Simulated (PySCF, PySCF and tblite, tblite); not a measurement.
# C5H8BrNSi2: conformers and averaged spectra, part 2 of 4

PySCF and tblite. Atoms count from 0.

## 4. GFN2-xTB relaxation, conformer 5

The job: settings as JSON, then the geometry in Å.

```
{"job": {"xc": "GFN2-xTB", "basis": "xTB", "kind": "relax"}, "charge": 0, "multiplicity": 1}
C      4.938700    -0.030200    -0.518900
C      3.961100     0.456300     0.005300
Si     2.469700     1.197900     0.846100
Br     2.030600     3.152300    -0.148500
C      0.938200     0.120900     0.669000
C     -0.049700    -0.557100     0.530100
Si    -1.588600    -1.575800     0.292200
N     -2.485200    -0.899300    -0.978200
C     -3.142200     0.389500    -0.925100
H      5.780800    -0.452400    -0.989400
H      2.735700     1.455600     2.277600
H     -1.250300    -2.964700    -0.098900
H     -2.441900    -1.569600     1.518600
H     -1.905600    -0.938800    -1.818700
H     -3.710600     0.569100    -1.849900
H     -3.865400     0.446700    -0.086000
H     -2.422300     1.211700    -0.817400
```

The log of the run:

```text
step      E/eV     max force
  0    -684.50947    1.442
  1    -684.54375    1.985
  2    -684.57755    1.109
  3    -684.59407    0.885
  4    -684.60106    0.860
  5    -684.61643    0.408
  6    -684.63642    0.327
  7    -684.64649    0.287
  8    -684.65447    0.199
  9    -684.65889    0.147
 10    -684.66247    0.156
 11    -684.66513    0.172
 12    -684.66742    0.120
 13    -684.66941    0.114
 14    -684.67127    0.148
 15    -684.67309    0.167
 16    -684.67499    0.137
 17    -684.67662    0.084
 18    -684.67780    0.085
 19    -684.67894    0.133
 20    -684.68049    0.165
 21    -684.68228    0.137
 22    -684.68383    0.087
 23    -684.68490    0.083
 24    -684.68575    0.085
 25    -684.68667    0.097
 26    -684.68760    0.076
 27    -684.68836    0.059
 28    -684.68896    0.057
 29    -684.68955    0.073
 30    -684.69018    0.084
 31    -684.69072    0.064
 32    -684.69112    0.044
 33    -684.69146    0.040
 34    -684.69146    0.040
 35    -684.69162    0.033
 36    -684.69187    0.182
 37    -684.69205    0.120
 38    -684.69224    0.050
 39    -684.69249    0.106
 40    -684.69284    0.163
 41    -684.69319    0.103
 42    -684.69355    0.037
 43    -684.69372    0.058
 44    -684.69416    0.078
 45    -684.69450    0.056
 46    -684.69488    0.053
 47    -684.69524    0.055
 48    -684.69561    0.059
 49    -684.69594    0.053
 50    -684.69624    0.045
 51    -684.69652    0.040
 52    -684.69681    0.048
 53    -684.69710    0.042
 54    -684.69740    0.052
 55    -684.69769    0.044
 56    -684.69800    0.055
 57    -684.69832    0.052
 58    -684.69862    0.041
 59    -684.69891    0.043
 60    -684.69923    0.051
 61    -684.69966    0.066
 62    -684.70017    0.061
 63    -684.70061    0.044
 64    -684.70092    0.047
 65    -684.70115    0.043
 66    -684.70130    0.070
 67    -684.70161    0.046
 68    -684.70189    0.027
 69    -684.70210    0.028
 70    -684.70230    0.042
 71    -684.70253    0.044
 72    -684.70274    0.031
 73    -684.70285    0.018
 74    -684.70288    0.017
 75    -684.70292    0.017
 76    -684.70296    0.020
 77    -684.70301    0.017
 78    -684.70305    0.016
 79    -684.70308    0.015
 80    -684.70313    0.021
 81    -684.70317    0.025
 82    -684.70323    0.020
 83    -684.70328    0.018
 84    -684.70334    0.019
 85    -684.70342    0.030
 86    -684.70353    0.036
 87    -684.70363    0.027
 88    -684.70370    0.023
 89    -684.70376    0.019
 90    -684.70381    0.026
 91    -684.70386    0.027
 92    -684.70390    0.015
 93    -684.70392    0.014
 94    -684.70394    0.013
 95    -684.70397    0.024
 96    -684.70401    0.026
 97    -684.70404    0.015
 98    -684.70406    0.008
 99    -684.70406    0.009
100    -684.70408    0.016
101    -684.70410    0.025
102    -684.70414    0.044
103    -684.70417    0.029
104    -684.70419    0.014
105    -684.70421    0.022
106    -684.70421    0.025
107    -684.70423    0.016
108    -684.70427    0.021
109    -684.70429    0.017
110    -684.70430    0.009
111    -684.70431    0.008
112    -684.70431    0.015
113    -684.70432    0.016
114    -684.70433    0.008
115    -684.70433    0.006
116    -684.70434    0.007
117    -684.70434    0.009
118    -684.70435    0.007
119    -684.70435    0.004
```

Relaxing gained 0.195 eV and moved the atoms by 0.23 Å on average (rms).

**GFN2-xTB relaxation, conformer 6**

The job: settings as JSON, then the geometry in Å.

```
{"job": {"xc": "GFN2-xTB", "basis": "xTB", "kind": "relax"}, "charge": 0, "multiplicity": 1}
C      0.312400     4.229000    -1.356700
C     -0.247500     3.275600    -1.836400
Si    -1.082800     1.767600    -2.561000
Br    -0.426000     1.582600    -4.681200
C     -0.644600     0.186500    -1.663500
C     -0.360100    -0.824000    -1.090900
Si     0.095500    -2.371500    -0.163100
N     -0.022500    -2.105100     1.522900
C      0.703100    -1.083800     2.245300
H      0.786800     5.083000    -0.935300
H     -2.567900     1.963000    -2.563200
H     -0.815700    -3.500200    -0.481100
H      1.487800    -2.781100    -0.406800
H      0.123200    -3.003200     1.979300
H      0.400500    -1.090000     3.300700
H      1.778000    -1.240300     2.207900
H      0.472900    -0.076100     1.864700
```

The log of the run:

```text
step      E/eV     max force
  0    -684.46698    2.067
  1    -684.44851    3.825
  2    -684.53209    0.473
  3    -684.54743    0.427
  4    -684.56375    1.011
  5    -684.57779    0.957
  6    -684.59702    0.489
  7    -684.62717    0.463
  8    -684.63964    0.440
  9    -684.65290    0.270
 10    -684.66019    0.214
 11    -684.66528    0.163
 12    -684.66822    0.128
 13    -684.67023    0.099
 14    -684.67165    0.118
 15    -684.67304    0.101
 16    -684.67422    0.081
 17    -684.67501    0.070
 18    -684.67560    0.063
 19    -684.67634    0.093
 20    -684.67736    0.106
 21    -684.67848    0.087
 22    -684.67938    0.095
 23    -684.68016    0.100
 24    -684.68120    0.117
 25    -684.68271    0.158
 26    -684.68429    0.133
 27    -684.68536    0.081
 28    -684.68597    0.062
 29    -684.68655    0.088
 30    -684.68739    0.109
 31    -684.68839    0.097
 32    -684.68922    0.069
 33    -684.68979    0.063
 34    -684.69030    0.071
 35    -684.69086    0.077
 36    -684.69143    0.056
 37    -684.69196    0.072
 38    -684.69250    0.074
 39    -684.69313    0.094
 40    -684.69383    0.086
 41    -684.69436    0.048
 42    -684.69463    0.035
 43    -684.69463    0.035
 44    -684.69473    0.045
 45    -684.69499    0.050
 46    -684.69511    0.043
 47    -684.69526    0.120
 48    -684.69547    0.072
 49    -684.69566    0.041
 50    -684.69588    0.038
 51    -684.69595    0.027
 52    -684.69604    0.025
 53    -684.69613    0.037
 54    -684.69626    0.036
 55    -684.69637    0.029
 56    -684.69646    0.025
 57    -684.69658    0.034
 58    -684.69673    0.044
 59    -684.69689    0.038
 60    -684.69701    0.027
 61    -684.69711    0.028
 62    -684.69723    0.041
 63    -684.69739    0.048
 64    -684.69753    0.035
 65    -684.69760    0.017
 66    -684.69765    0.015
 67    -684.69769    0.021
 68    -684.69774    0.022
 69    -684.69780    0.021
 70    -684.69785    0.020
 71    -684.69792    0.023
 72    -684.69801    0.031
 73    -684.69813    0.035
 74    -684.69826    0.030
 75    -684.69837    0.027
 76    -684.69848    0.030
 77    -684.69862    0.037
 78    -684.69882    0.053
 79    -684.69907    0.055
 80    -684.69929    0.039
 81    -684.69944    0.019
 82    -684.69952    0.019
 83    -684.69958    0.020
 84    -684.69964    0.022
 85    -684.69971    0.020
 86    -684.69977    0.020
 87    -684.69982    0.024
 88    -684.69986    0.021
 89    -684.69989    0.015
 90    -684.69993    0.011
 91    -684.69995    0.010
 92    -684.69996    0.010
 93    -684.69997    0.008
 94    -684.69998    0.009
 95    -684.69999    0.009
 96    -684.70001    0.011
 97    -684.70002    0.013
 98    -684.70004    0.011
 99    -684.70006    0.010
100    -684.70007    0.010
101    -684.70009    0.014
102    -684.70011    0.015
103    -684.70014    0.013
104    -684.70017    0.012
105    -684.70019    0.013
106    -684.70022    0.013
107    -684.70024    0.018
108    -684.70027    0.032
109    -684.70028    0.030
110    -684.70030    0.021
111    -684.70030    0.022
112    -684.70031    0.010
113    -684.70033    0.017
114    -684.70034    0.019
115    -684.70035    0.009
116    -684.70035    0.004
```

Gain 0.233 eV; displacement 0.23 Å root mean square.

## 5. GFN2-xTB relaxation, conformer 7

The job: settings as JSON, then the geometry in Å.

```
{"job": {"xc": "GFN2-xTB", "basis": "xTB", "kind": "relax"}, "charge": 0, "multiplicity": 1}
C      4.338100     1.517800     1.904100
C      3.711900     1.201700     0.913800
Si     2.772300     0.683900    -0.604100
Br     3.969300    -0.809300    -1.712500
C      1.110100    -0.093400    -0.181300
C      0.048500    -0.599200     0.074200
Si    -1.595100    -1.374500     0.474200
N     -2.823200    -0.343700    -0.086300
C     -3.105000    -0.107100    -1.494700
H      4.870600     1.803100     2.780700
H      2.558100     1.858000    -1.498900
H     -1.759600    -2.693500    -0.183000
H     -1.781700    -1.494000     1.950800
H     -2.720800     0.544100     0.380900
H     -2.276200     0.405400    -1.992700
H     -3.336500    -1.033400    -2.016600
H     -3.987800     0.546100    -1.583700
```

The log of the run:

```text
step      E/eV     max force
  0    -684.48217    1.605
  1    -684.51160    2.490
  2    -684.56782    0.963
  3    -684.57707    1.177
  4    -684.59214    0.527
  5    -684.60430    0.350
  6    -684.62657    0.377
  7    -684.63715    0.328
  8    -684.64635    0.166
  9    -684.64989    0.139
 10    -684.65260    0.149
 11    -684.65490    0.127
 12    -684.65663    0.118
 13    -684.65795    0.085
 14    -684.65905    0.092
 15    -684.66012    0.112
 16    -684.66113    0.088
 17    -684.66183    0.055
 18    -684.66232    0.053
 19    -684.66288    0.079
 20    -684.66366    0.090
 21    -684.66455    0.078
 22    -684.66529    0.071
 23    -684.66585    0.075
 24    -684.66639    0.069
 25    -684.66711    0.087
 26    -684.66797    0.076
 27    -684.66880    0.069
 28    -684.66955    0.068
 29    -684.67027    0.079
 30    -684.67095    0.087
 31    -684.67148    0.055
 32    -684.67192    0.050
 33    -684.67236    0.051
 34    -684.67288    0.076
 35    -684.67345    0.076
 36    -684.67405    0.072
 37    -684.67479    0.098
 38    -684.67590    0.110
 39    -684.67734    0.121
 40    -684.67848    0.097
 41    -684.67919    0.068
 42    -684.67974    0.074
 43    -684.68030    0.057
 44    -684.68162    0.064
 45    -684.68229    0.077
 46    -684.68312    0.083
 47    -684.68386    0.080
 48    -684.68478    0.069
 49    -684.68556    0.060
 50    -684.68560    0.109
 51    -684.68614    0.056
 52    -684.68634    0.038
 53    -684.68634    0.038
 54    -684.68644    0.037
 55    -684.68682    0.131
 56    -684.68702    0.109
 57    -684.68716    0.079
 58    -684.68725    0.110
 59    -684.68742    0.046
 60    -684.68763    0.042
 61    -684.68776    0.046
 62    -684.68791    0.037
 63    -684.68802    0.026
 64    -684.68814    0.037
 65    -684.68830    0.040
 66    -684.68846    0.034
 67    -684.68857    0.023
 68    -684.68863    0.018
 69    -684.68868    0.019
 70    -684.68874    0.020
 71    -684.68881    0.021
 72    -684.68886    0.019
 73    -684.68890    0.016
 74    -684.68895    0.023
 75    -684.68902    0.023
 76    -684.68909    0.023
 77    -684.68915    0.018
 78    -684.68920    0.016
 79    -684.68924    0.018
 80    -684.68929    0.026
 81    -684.68935    0.027
 82    -684.68940    0.018
 83    -684.68945    0.013
 84    -684.68948    0.016
 85    -684.68952    0.025
 86    -684.68956    0.026
 87    -684.68959    0.015
 88    -684.68962    0.014
 89    -684.68966    0.019
 90    -684.68970    0.026
 91    -684.68974    0.026
 92    -684.68978    0.015
 93    -684.68980    0.012
 94    -684.68982    0.016
 95    -684.68985    0.018
 96    -684.68990    0.022
 97    -684.68998    0.020
 98    -684.69005    0.018
 99    -684.69009    0.016
100    -684.69011    0.013
101    -684.69015    0.015
102    -684.69019    0.016
103    -684.69022    0.013
104    -684.69024    0.009
105    -684.69026    0.007
106    -684.69027    0.009
107    -684.69029    0.010
108    -684.69030    0.009
109    -684.69032    0.007
110    -684.69033    0.008
111    -684.69034    0.009
112    -684.69035    0.011
113    -684.69037    0.010
114    -684.69039    0.009
115    -684.69040    0.009
116    -684.69041    0.008
117    -684.69042    0.011
118    -684.69044    0.014
119    -684.69046    0.016
120    -684.69049    0.013
121    -684.69051    0.014
122    -684.69052    0.010
123    -684.69053    0.033
124    -684.69054    0.008
125    -684.69054    0.009
126    -684.69055    0.017
127    -684.69056    0.015
128    -684.69056    0.010
129    -684.69057    0.005
130    -684.69057    0.005
131    -684.69057    0.004
```

Relaxing gained 0.208 eV and moved the atoms by 0.27 Å on average (rms).

## 6. Shieldings, conformer 1: PBE0/pcSseg-1

The job: settings as JSON, then the geometry in Å.

```
{"job": {"xc": "PBE0", "basis": "pcSseg-1", "kind": "nmr", "pop": true}, "charge": 0, "multiplicity": 1}
C      5.231532     0.773001     0.117567
C      4.320659     0.041637    -0.163590
Si     2.938056    -1.113807    -0.557570
Br     3.006241    -2.745469     0.995445
C      1.318865    -0.262631    -0.355729
C      0.232996     0.246166    -0.198180
Si    -1.408781     1.067426     0.066345
N     -2.524091    -0.223888    -0.126089
C     -3.955105    -0.048267    -0.095028
H      6.026510     1.418003     0.359768
H      3.114060    -1.780574    -1.840344
H     -1.365763     1.732681     1.380740
H     -1.681967     2.038636    -0.997629
H     -2.252868    -1.142099     0.193738
H     -4.443400    -0.833720    -0.675632
H     -4.360913    -0.069446     0.923170
H     -4.203030     0.914380    -0.537951
```

The log of the run:

```text
coarse grid: 70952 points
cycle   1  E = -3401.9307869901  dE = -2.850e-01  |g| = 8.837e-01  |ddm| = 4.112e+00
cycle   2  E = -3401.9091697446  dE =  2.162e-02  |g| = 7.277e-01  |ddm| = 1.350e+00
cycle   3  E = -3402.0102125121  dE = -1.010e-01  |g| = 2.357e-01  |ddm| = 8.797e-01
cycle   4  E = -3402.0201236770  dE = -9.911e-03  |g| = 1.116e-01  |ddm| = 2.402e-01
cycle   5  E = -3402.0229014081  dE = -2.778e-03  |g| = 3.508e-02  |ddm| = 9.487e-02
cycle   6  E = -3402.0231766533  dE = -2.752e-04  |g| = 9.068e-03  |ddm| = 2.998e-02
cycle   7  E = -3402.0231944779  dE = -1.782e-05  |g| = 3.616e-03  |ddm| = 8.602e-03
cycle   8  E = -3402.0231973904  dE = -2.912e-06  |g| = 1.094e-03  |ddm| = 2.953e-03
final grid: 146936 points
cycle   9  E = -3402.0231875953  dE =  7.986e-07  |g| = 2.128e-03  |ddm| = 2.804e-03
cycle  10  E = -3402.0231833937  dE =  4.202e-06  |g| = 4.590e-03  |ddm| = 4.394e-03
cycle  11  E = -3402.0231887101  dE = -5.316e-06  |g| = 3.340e-04  |ddm| = 2.980e-03
cycle  12  E = -3402.0231887366  dE = -2.646e-08  |g| = 8.815e-05  |ddm| = 3.082e-04
cycle  13  E = -3402.0231887384  dE = -1.865e-09  |g| = 1.919e-05  |ddm| = 7.004e-05
cycle  14  E = -3402.0231887385  dE = -7.731e-11  |g| = 4.072e-06  |ddm| = 1.643e-05
converged SCF energy = -3402.0231887385

GIAO shielding tensors (ppm)
atom      isotropic    diamagn.    paramagn.     s11        s22        s33       span
  0 C       81.785     259.790    -178.005      0.400      4.283    240.672    240.272
  1 C      100.666     258.403    -157.737      0.165     11.076    290.758    290.593
  2 Si     403.681     878.864    -475.183    386.161    392.396    432.486     46.325
  3 Br    2554.816    3124.947    -570.131   2293.003   2508.443   2863.002    569.999
  4 C       76.469     267.241    -190.772    -28.825     -8.877    267.109    295.934
  5 C       65.480     265.759    -200.279    -32.112    -22.788    251.340    283.451
  6 Si     407.691     883.771    -476.080    357.198    398.949    466.926    109.728
  7 N      254.046     327.606     -73.559    213.604    252.734    295.800     82.196
  8 C      155.090     237.392     -82.302    130.867    146.856    187.547     56.679
  9 H       29.520      32.538      -3.019     24.553     24.638     39.369     14.816
 10 H       26.181      26.141       0.040     22.591     23.710     32.242      9.652
 11 H       26.588      31.128      -4.540     23.220     24.894     31.649      8.430
 12 H       26.794      30.879      -4.085     23.922     24.987     31.474      7.552
 13 H       31.759      37.013      -5.254     21.518     32.060     41.700     20.182
 14 H       28.712      25.479       3.234     23.458     26.643     36.035     12.577
 15 H       28.801      25.362       3.439     23.268     26.906     36.229     12.961
 16 H       29.263      26.240       3.022     25.160     27.297     35.331     10.171
```

Run time: 52 s. Hardware: 1 thread of Arm Neoverse V2, shared host; peak memory 1.2 GiB.

In short: HOMO -6.95 eV, LUMO -1.40 eV; dipole 1.68 D.

The fields below are evaluated on a grid from the run's orbitals.

Frontier orbitals at PBE0/pcSseg-1, with the share of their density that lies nearest to each atom:

```csv
orbital,energy (eV),lies on
HOMO,-6.95,"N7 61 %; H11, H13, H15 about 8 % each"
LUMO,-1.40,"Si2 19 %; C4, C5 about 16 % each; Br3 13 %"
```

ELF in a plane through or near 8 of the atoms.

Ten even steps from ' ' (0.00) to '@' (1.00):
```
                                                        
                                                        
                                                        
                                                        
      ::**::                                            
      @@@@##::::              ::--::                    
    ::@@@@@@**++--    ..::....::::--    ..              
    ..@@@@--++##==    --==++++..++      ++==            
      ::**::**##**  ::**##**@@--%%::..::##++            
      ..++%%**--%%::****%%--%%==--%%**++++==            
      ..==##**##%%::%%--++++##::++==++**++==            
        ::==++##..::##%%**##++  ==%%**++****..          
              ::....--======::  %%@@==..%%%%--          
              ::****--    ..    ##@@::  **##::          
            ..--++++--            ::      ..            
            ::==++++==..                                
            ..==++**==..                                
              ..----..                                  
                                                        
                                                        
```
The map spans 17.1 Å across and 10.1 Å up, centred on the molecule. Atoms in the plane (x, y in Å): C0 (-5.2, 1.0), C1 (-4.3, 0.2), C5 (-0.2, 0.2), Si6 (1.5, 1.0), N7 (2.5, -0.3), C8 (3.9, -0.2), H9 (-5.9, 1.8), H13 (2.2, -1.2).

log10 of the density (e/Å³) in the same plane.

Ten even steps from '0' (-4.0) to '9' (1.4):
```
0000000000000000000000000000
0000000000000000000000000000
0000000000000001110000000000
0001121100000012221000000000
0013443220001234442110000000
0024554432122345553221000000
0035776543334456664333200000
0035787654345567864454310000
0034688764566778965565410000
0024577865677876677776420000
0023467776677776688796420000
0002345678677654687776420000
0001234567655444576565420000
0000124566554333455454310000
0000024566543211233233200000
0000023556542100111111000000
0000013455432000000000000000
0000002344321000000000000000
0000001222210000000000000000
0000000000000000000000000000
```
The map spans 17.1 Å across and 10.1 Å up, centred on the molecule. Atoms in the plane (x, y in Å): C0 (-5.2, 1.0), C1 (-4.3, 0.2), C5 (-0.2, 0.2), Si6 (1.5, 1.0), N7 (2.5, -0.3), C8 (3.9, -0.2), H9 (-5.9, 1.8), H13 (2.2, -1.2).

On the surface of density 0.002 e/bohr³ the electrostatic potential runs from -0.82 V near N7 to 1.62 V near H9.

(Continued in part 3 of 4.)
